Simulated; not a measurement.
# InSiSb: the cost of one run

Method: DFT PBE+D3(BJ), scalar-relativistic, plane waves, PAW.

9 further runs of the same task are left out: 9 set aside as unsound or not needed. Runs told in other sessions of the task aren't counted.

## 1. Starting point

The structure is trigonal, space group P3m1 (No. 156). Conventional cell: a = 4.645 Å, b = 4.645 Å, c = 17.875 Å, α = 90.00°, β = 90.00°, γ = 120.00°. Around In (site symmetry 3m) lie 3 Sb at 2.79 Å. Sb (site symmetry 3m) is surrounded by 3 In at 2.79 Å.

Coordinates:

```
In Sb
1.0
     4.64532    0.00000    0.00000
    -2.32266    4.02297    0.00000
     0.00000    0.00000   17.87456
In Sb
1 1
Direct
  0.33333 0.66667 0.26711
  0.66667 0.33333 0.22378
```

This is the clean substrate in the cell of the map, relaxed beforehand with the same method.

## 2. Plan of the line

Atoms count from 1 in the order of the input.

Si is moved over the surface cell at a fixed height above a rigid substrate; the origin of the map has the adsorbate above In1; the height is held at 3.10 Å.

First coordinate, position of Si3 along the first surface vector, from above In1: 9 values from 0.000 to 0.889, periodic. Second coordinate, position of Si3 along the second surface vector, from above In1: 9 values from 0.000 to 0.889, periodic.

Nothing else is relaxed. Points are written as (first, second).

The two vectors of the plane (Å): (4.645, 0.000, 0.000); (-2.323, 4.023, 0.000).

## 3. Grid point (0/9, 2/9) of the map's two axes

The cell repeats along c, and a dipole correction in the vacuum removes the field between the copies.

input.yaml reads:

```yaml
crystal:
  lattice:
    - [4.6453220799, 0.0, 0.0]
    - [-2.32266104, 4.0229669299, 0.0]
    - [0.0, 0.0, 17.87455784]
  atoms:
    - { symbol: In, position: [0.3333333333, 0.6666666667, 0.2671147383] }
    - { symbol: Sb, position: [0.6666666667, 0.3333333333, 0.2237817593] }
    - { symbol: Si, position: [0.3333333333, 0.8888888889, 0.4405456018], spin: 2.0 }
basis:
  ecutwfc: 420
kpoints:
  mp_grid: { grid: [6, 6, 1] }
hamiltonian:
  xc: pbe
  pseudopotentials: { kind: paw, paw: { folder: soft_1 } }
  dispersion: d3bj
scf:
  occupations: { method: gaussian, width: 0.05 }
output:
  forces: true
  eigenvalues: true
  populations: true
magnetization:
  spin_polarized: true
efield:
  axis: 3
  dipole_correction: true
  ramp_width: 0.04
```

Run with:

```bash
> dft run input.yaml --threads 1 --pin off --max-ram 3072MiB --backend cpu --events-out ev --progress --plain --runs-dir out
```

Q: Estimate wall time and peak memory on 1 thread of Arm Neoverse V1, shared host.

About 98 s, with a peak of 0.59 GiB.
